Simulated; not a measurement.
This script for a rigid scan of one bond length of CH₆BNSi, SMILES B[SiH2]N=C with the program's Python interface holds a mistake.

Script `scan_ch6bnsi.py`:
```python
"""Stretching a bond of CH6BNSi, the rest held rigid."""

import warnings

import dft
import matplotlib.pyplot as plt
import numpy as np

GEOMETRY = """
B    -1.77610    0.59000   -0.95530
Si   -0.35840   -0.45660   -0.32420
N     0.73590    0.56430    0.59530
C     1.90320    0.08820    1.14200
H    -2.01990    0.72620   -2.14490
H    -2.51940    1.21770   -0.19990
H     0.38020   -1.04420   -1.46390
H    -0.84070   -1.50690    0.53120
H     2.49500    0.74430    1.74930
H     2.08310   -0.97410    1.07330
"""


def main() -> None:
    warnings.simplefilter("ignore", dft.DeckWarning)

    geometry = dft.Crystal.molecule()
    for line in GEOMETRY.strip().splitlines():
        symbol, *xyz = line.split()
        geometry = geometry.atom(symbol, [float(v) for v in xyz])

    symbols = [site.symbol for site in geometry.cartesian_sites]
    start = np.array([site.position_ang for site in geometry.cartesian_sites])
    axis = (start[4] - start[0]) / np.linalg.norm(start[4] - start[0])
    moving = [4]
    lengths, energies = [1.04, 1.12, 1.22, 1.34, 1.53, 1.83, 2.2, 2.69], []
    for length in lengths:
        xyz = start.copy()
        xyz[moving] += (length - np.linalg.norm(start[4] - start[0])) * axis
        point = dft.Crystal.molecule()
        for symbol, place in zip(symbols, xyz):
            point = point.atom(symbol, place.tolist())
        setup = (
            point.calculation()
            .basis(gaussian="def2-SVP")
            .functional("hf")
            .spin("collinear")
        )
        summary = setup.run(threads=1, backend="cpu").report
        energies.append(summary["etot"])
        print(f"r = {length:6.3f} A  E = {energies[-1]:.5f} eV  <S^2> = {abs(summary['mean_field']['state']['spin_squared']):.3f}")

    print("energy above the lowest point (eV):", [round(e - min(energies), 3) for e in energies])
    plt.figure(figsize=(4.5, 3))
    plt.plot(lengths, np.array(energies) - min(energies), "o-")
    plt.xlabel("bond length (A)")
    plt.ylabel("E - E(min) (eV)")
    plt.tight_layout()
    plt.savefig("scan.png", dpi=100)


if __name__ == "__main__":
    main()
```

`python scan_ch6bnsi.py` gives:
```text
Traceback (most recent call last):
  File "scan_ch6bnsi.py", line 62, in <module>
    main()
    ~~~~^^
  File "scan_ch6bnsi.py", line 49, in main
    energies.append(summary["etot"])
                    ~~~~~~~^^^^^^^^
KeyError: 'etot'
```

What is wrong, and how is it mended?

The fault: the report has no such key (the free energy stands under free_energy_ev). Mended:

```diff
--- before
+++ after
@@ -48,3 +48,3 @@
         summary = setup.run(threads=1, backend="cpu").report
-        energies.append(summary["etot"])
+        energies.append(summary["free_energy_ev"])
         print(f"r = {length:6.3f} A  E = {energies[-1]:.5f} eV  <S^2> = {abs(summary['mean_field']['state']['spin_squared']):.3f}")
```

After the fix:

```console
$ python scan_ch6bnsi.py
r =  1.040 A  E = -11133.48427 eV  <S^2> = 0.377
r =  1.120 A  E = -11133.81669 eV  <S^2> = 0.377
r =  1.220 A  E = -11133.90650 eV  <S^2> = 0.377
r =  1.340 A  E = -11133.71712 eV  <S^2> = 0.376
r =  1.530 A  E = -11133.08155 eV  <S^2> = 0.376
r =  1.830 A  E = -11131.82455 eV  <S^2> = 0.374
r =  2.200 A  E = -11130.77634 eV  <S^2> = 0.964
r =  2.690 A  E = -11130.37550 eV  <S^2> = 1.269
energy above the lowest point (eV): [0.422, 0.09, 0.0, 0.189, 0.825, 2.082, 3.13, 3.531]
```

Reading the output:
- Total energies depend on the basis set; only differences at equal settings carry meaning.
- The rest of the molecule is held rigid at a force-field or estimated start geometry, and the basis set is modest; single-reference methods fail as a bond breaks.
- The expectation value of S² is noticeably off S(S+1) in at least one run, so that state is spin-contaminated.
- Hartree-Fock leaves correlation out, so bond, atomisation and ionisation energies come out well too low.
- Timing: 36 s on 1 thread of Arm Neoverse V1, on a shared host, peak memory 0.34 GiB.
